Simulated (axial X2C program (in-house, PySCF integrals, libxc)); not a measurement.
**CaAl: from the state search to constants**

Aim: find the lowest determinant of CaAl, scan the bond at several levels and fit the constants, once spin-free and once with spin–orbit coupling.

The runs use an in-house X2C program for linear molecules on PySCF integrals; all-electron X2C, Ca dyall-cv3z, Al dyall-v3z.

All values are calculated.

## Step 1: Input

File task.json:

```json
{"zs": [20, 13], "q": 0, "bas": ["dyall-cv3z", "dyall-v3z"], "levels": ["PBE0", "HF", "LDA"], "cc": true, "r0": 2.97, "thr": -2.0, "nmax": 90, "npts": 10, "nst": 2, "ntry": 6}
```

Keys: zs atomic numbers; q charge; bas basis sets; levels methods (HF also brings MP2); cc coupled cluster on or off; r0 starting distance in Å; thr threshold in hartree for freezing inner shells (an s shell follows its p shell); nmax most natural virtual spinors; npts points asked for on the curve; nst determinants followed; ntry starts of the search.

Run with:

```
$ python so2c.py task.json out
```

Spin-free means the one-electron spin-free X2C Hamiltonian; two-component (2c) means X2C with spin–orbit coupling and atomic mean-field two-electron Coulomb and Gaunt terms. Basis: Ca dyall-cv3z contracted to [11s12p6d4f], Al dyall-v3z contracted to [8s8p2d1f]; Gaussian nuclei, density fitting. Masses: Ca 39.963 u, Al 26.982 u.

Notation: σ, π±, δ± give the projection m of an orbital's angular momentum (0, ±1, ±2), α and β its spin, Λ and M_S the sums; ω is the projection of a spinor's total angular momentum and Ω the sum. Logs are in hartree.

The results follow Hamiltonian by Hamiltonian and level by level.

## Step 2: Search for the lowest determinant

PBE0 moves the distance from 2.970 Å to 3.149 Å and compares determinants there.

Spin-free determinants:

| ΔE (eV) | state | open shells |
| --- | --- | --- |
| 0.00 | M_S = 1/2, Λ = 1 | beyond closed shells: π+α |
| 0.38 | M_S = 1/2, Λ = 0 | beyond closed shells: σα |
| 0.62 | M_S = 3/2, Λ = 1 | beyond closed shells: 2 × σα, π+α |
| 0.62 | M_S = 3/2, Λ = 0 | beyond closed shells: σα, π+α, π-α |
| 0.86 | M_S = 1/2, Λ = 0 | beyond closed shells: σβ, π+α, π-α |
| 0.88 | M_S = 1/2, Λ = 1 | beyond closed shells: 2 × σα, π+β |
| 1.27 | M_S = 1/2, Λ = 0 | beyond closed shells: σα, π+β, π-α |

Two-component determinants:

| ΔE (eV) | state | open shells |
| --- | --- | --- |
| 0.00 | Ω = 1/2 | excess of +ω over −ω: ω = 1/2 |
| 0.01 | Ω = 3/2 | excess of +ω over −ω: ω = 3/2 |
| 0.63 | Ω = 5/2 | excess of +ω over −ω: 2 × ω = 1/2, ω = 3/2 |
| 0.86 | Ω = 1/2 | excess of +ω over −ω: 2 × ω = -1/2, ω = 3/2 |
| 0.88 | Ω = 3/2 | excess of +ω over −ω: 3 × ω = 1/2 |
| 1.28 | Ω = 1/2 | excess of +ω over −ω: ω = 1/2 |
| 2.24 | Ω = 5/2 | excess of +ω over −ω: ω = 5/2 |

## Step 3: PBE0, spin-free

State followed: M_S = 1/2, Λ = 1 (beyond closed shells: π+α). The scan is laid around 3.149 Å, a first estimate of the minimum, and this SCF restarts from the orbitals of the search.

Output at 3.149 Å:

```text
spin-free X2C-1e  PBE0
basis functions 154  fitting functions 650  grid points 5087
iter        total energy     max residual
   1       -923.005798157     6.68e-05
   2       -923.005798188     3.71e-05
   3       -923.005798203     1.20e-05
   4       -923.005798206     1.01e-05
converged
one-electron -1355.84319414  Coulomb 443.80462202  exact exchange -13.39857703  xc functional -41.26063853  nuclear repulsion 43.69198947
```

Along the bond, energies from the lowest point:

```tsv
R (Å)	E (eV)	μ (D)	HOMO (eV)	LUMO (eV)	iterations
2.740	0.2622	-2.15	-4.19	-2.65	30
2.866	0.1064	-2.31	-4.05	-2.54	19
2.960	0.0406	-2.41	-3.97	-2.48	18
3.054	0.0078	-2.49	-3.89	-2.42	16
3.149	0.0000	-2.55	-3.83	-2.37	4
3.259	0.0142	-2.60	-3.77	-2.31	14
3.369	0.0457	-2.63	-3.71	-2.27	14
3.511	0.1019	-2.63	-3.66	-2.22	14
3.684	0.1816	-2.59	-3.63	-2.18	14
3.936	0.2977	-2.44	-3.60	-2.20	15
```

Dipoles are positive if Al is the positive end.

Outer orbitals at the reference distance:

```json
{"symmetry": "π+α", "occupied": "yes", "ε (eV)": "-30.37", "atomic character": "100% Ca p"}
{"symmetry": "π-α", "occupied": "yes", "ε (eV)": "-30.34", "atomic character": "100% Ca p"}
{"symmetry": "π+β", "occupied": "yes", "ε (eV)": "-30.32", "atomic character": "100% Ca p"}
{"symmetry": "π-β", "occupied": "yes", "ε (eV)": "-30.32", "atomic character": "100% Ca p"}
{"symmetry": "σα", "occupied": "yes", "ε (eV)": "-30.29", "atomic character": "100% Ca p"}
{"symmetry": "σβ", "occupied": "yes", "ε (eV)": "-30.23", "atomic character": "100% Ca p"}
{"symmetry": "σα", "occupied": "yes", "ε (eV)": "-9.03", "atomic character": "74% Al s, 11% Ca p, 9% Ca s"}
{"symmetry": "σβ", "occupied": "yes", "ε (eV)": "-7.95", "atomic character": "74% Al s, 10% Ca s, 9% Ca p"}
{"symmetry": "σα", "occupied": "yes", "ε (eV)": "-4.63", "atomic character": "52% Al p, 38% Ca s, 6% Al s"}
{"symmetry": "σβ", "occupied": "yes", "ε (eV)": "-4.40", "atomic character": "66% Ca s, 17% Al p, 12% Ca p"}
{"symmetry": "π+α", "occupied": "yes", "ε (eV)": "-3.83", "atomic character": "71% Al p, 14% Ca d, 13% Ca p"}
{"symmetry": "π-α", "occupied": "no", "ε (eV)": "-2.37", "atomic character": "68% Al p, 17% Ca p, 14% Ca d"}
{"symmetry": "σα", "occupied": "no", "ε (eV)": "-2.02", "atomic character": "40% Ca s, 25% Ca p, 21% Al p"}
{"symmetry": "π+β", "occupied": "no", "ε (eV)": "-1.67", "atomic character": "54% Al p, 36% Ca p, 8% Ca d"}
{"symmetry": "π-β", "occupied": "no", "ε (eV)": "-1.67", "atomic character": "54% Al p, 36% Ca p, 8% Ca d"}
```

PBE0 fields in the half plane through the axis: z from -2.4 to 5.4 Å across, distance from the axis 0.15 to 2.25 Å upwards; Ca lies at z = 0 and Al at z = 3.149 Å; the ELF is damped to zero where the density is low.

log10 density (e/bohr³). Ten even steps from ' ' (-3.83 ) to '@' (1.38 ):
```
    ............::::::..............::..........      
  ......::::::::::::::::::::::::::::::::::::::....    
......::::::::::::::::::::::::::----------::::::....  
....::::::::----------------------------------::::....
..::::::------======--------------========------::::..
..::::::--==++++**++++==------==============----::::..
::::::----==****##****====--======++****++====----::..
::::::--==++**##@@##**++==========**%%%%**====----::::
```

ELF. Ten even steps from ' ' (0.01 ) to '@' (0.97 ):
```
..==**%%%%%%%%######****++--::::::----======--::..    
==##@@@@@@%%##++++++******++======++++********++--..  
##@@@@@@%%**--......::++****++++****##%%%%%%%%##++--..
@@@@@@%%++::          ::++****######%%%%@@@@@@%%##++--
@@@@@@**::  ..::--::    --**######**++**%%@@@@@@%%##==
@@@@%%==....++%%%%%%==....**%%%%++..    ..##@@@@@@%%**
@@@@##::..==%%%%**%%%%::..++%%##....****....@@@@@@%%##
@@@@**....**%%..%%  %%==..==%%**  **####**  ##@@@@@@##
```

Re = 3.137 Å, ωe = 191.3 cm⁻¹, ωexe = 1.32 cm⁻¹, Be = 0.1064 cm⁻¹, De = 0.636 eV, μ = -2.54 D. ⟨S²⟩ = 1.03 against 0.75 for a pure state, so this determinant mixes spins.

## Step 4: HF, spin-free

Output at 3.149 Å:

```text
spin-free X2C-1e  HF
basis functions 154  fitting functions 650  grid points 5087
iter        total energy     max residual
   1       -921.940890776     1.71e-01
   2       -921.957828397     1.01e-02
   3       -921.961105305     2.03e-02
   4       -921.963322262     1.83e-02
   5       -921.964149663     5.88e-03
   6       -921.964640846     4.83e-03
   7       -921.964684572     2.07e-03
   8       -921.964703905     3.97e-04
   9       -921.964705096     2.94e-04
  10       -921.964705496     2.69e-05
  11       -921.964705531     2.38e-05
  12       -921.964705544     1.07e-05
  13       -921.964705545     1.64e-06
converged
one-electron -1355.07727041  Coulomb 443.08280775  exact exchange -53.66223235  xc functional 0.00000000  nuclear repulsion 43.69198947
```

Re = 3.226 Å, ωe = 183.4 cm⁻¹, ωexe = 1.76 cm⁻¹, Be = 0.1006 cm⁻¹, De = 0.297 eV, μ = -2.98 D. ⟨S²⟩ = 1.53 against 0.75 for a pure state, so this determinant mixes spins.

## Step 5: LDA, spin-free

The SCF at the reference distance of 3.149 Å:

```text
spin-free X2C-1e  LDA
basis functions 154  fitting functions 650  grid points 5087
iter        total energy     max residual
   1       -920.381181578     4.68e-01
   2       -920.393857793     1.27e-02
   3       -920.393998834     4.54e-02
   4       -920.395040948     1.03e-02
   5       -920.395283701     4.95e-03
   6       -920.395445710     6.26e-03
   7       -920.395482905     1.14e-03
   8       -920.395499559     4.46e-04
   9       -920.395501854     1.11e-04
  10       -920.395502264     5.62e-05
  11       -920.395502293     2.45e-05
  12       -920.395502297     2.73e-06
converged
one-electron -1355.86002425  Coulomb 443.73222827  exact exchange 0.00000000  xc functional -51.95969578  nuclear repulsion 43.69198947
```

Re = 3.069 Å, ωe = 203.6 cm⁻¹, ωexe = 1.12 cm⁻¹, Be = 0.1111 cm⁻¹, De = 0.972 eV, μ = -2.36 D.

## Step 6: Correlated methods, spin-free

Correlated methods: 13 electrons correlated (frozen shells, counted by type: Ca 2 s, 1 p; Al 2 s, 1 p), 223 virtual spinors in MP2, 90 natural virtuals in coupled cluster.

Output of the correlated part at 3.149 Å:

```text
correlated 13  virtual 223  natural virtual 90  E(MP2) -0.313767579  MP2 remainder -0.016715807
iter   CCSD correlation   residual
   1     -0.323867289   1.45e-01
   2     -0.334395629   6.69e-02
   3     -0.335502599   3.48e-02
   4     -0.336279879   2.28e-02
   5     -0.336851896   1.26e-02
   6     -0.337016061   5.73e-03
   7     -0.337058366   2.46e-03
   8     -0.337053576   9.97e-04
   9     -0.337052056   4.79e-04
  10     -0.337054748   1.69e-04
  11     -0.337055116   6.80e-05
  12     -0.337055684   2.54e-05
  13     -0.337055890   1.21e-05
  14     -0.337056108   6.57e-06
  15     -0.337056207   3.27e-06
  16     -0.337056277   2.00e-06
  17     -0.337056312   1.11e-06
  18     -0.337056324   4.72e-07
(T) -0.011771970  T1 0.0583  D1 0.1638  max T2 0.096
```

T1 in the output is the amplitude norm over the root of the electron number; divide by √2 for the Lee–Taylor value.

MP2: No constants are quoted: the reference is strongly spin-contaminated.

CCSD: Re = 3.224 Å, ωe = 156.8 cm⁻¹, ωexe = 3.29 cm⁻¹, Be = 0.1007 cm⁻¹, De = 0.261 eV. T1 at Re = 0.042 (Lee–Taylor, the printed value over √2).

CCSD(T): Re = 3.226 Å, ωe = 154.9 cm⁻¹, ωexe = 3.13 cm⁻¹, Be = 0.1005 cm⁻¹, De = 0.294 eV. T1 at Re = 0.042 (Lee–Taylor, the printed value over √2).

## Step 7: A higher determinant, spin-free

State: M_S = 1/2, Λ = 0 (beyond closed shells: σα).

Output at the reference distance:

```text
spin-free X2C-1e  PBE0
basis functions 154  fitting functions 650  grid points 5087
iter        total energy     max residual
   1       -922.991805249     2.98e-05
   2       -922.991805277     1.91e-05
   3       -922.991805294     7.41e-06
   4       -922.991805295     6.23e-06
converged
one-electron -1355.97670981  Coulomb 443.96490610  exact exchange -13.40191892  xc functional -41.27007213  nuclear repulsion 43.69198947
```

```tsv
R (Å)	E above the lowest PBE0 point (eV)
2.740	1.056
2.866	0.753
2.960	0.589
3.054	0.467
3.149	0.381
3.259	0.314
3.369	0.277
3.511	0.259
3.684	0.270
```

No constants are quoted: too few points lie around the minimum for a second fit to confirm the first.

## Step 8: The spin-free curves together

Energy (eV) of the followed determinant, spin-free, from each level's lowest point:

```tsv
R (Å)	PBE0	HF	MP2 (spin-contaminated)	CCSD	CCSD(T)	LDA
2.740	0.262	0.404	0.296	n/a	n/a	0.188
2.866	0.106	0.192	0.127	0.155	0.153	0.062
2.960	0.041	0.094	0.053	0.074	0.073	0.016
3.054	0.008	0.034	0.014	0.026	0.026	0.000
3.149	0.000	0.005	0.000	0.004	0.004	0.007
3.259	0.014	0.000	0.007	0.000	0.000	0.036
3.369	0.046	0.016	0.030	0.011	0.011	0.082
3.511	0.102	0.057	0.072	0.036	0.036	0.155
3.684	0.182	0.119	0.126	n/a	n/a	0.254
3.936	0.298	0.204	0.188	n/a	n/a	0.401
```

(Continued in part 2 of 2.)

Cost: 13 timed runs behind this (inputs of 2 atoms) took 1.8 to 62 s of wall time each (median 4.5 s), on one thread of Arm Neoverse V2. The hosts were shared with other jobs.
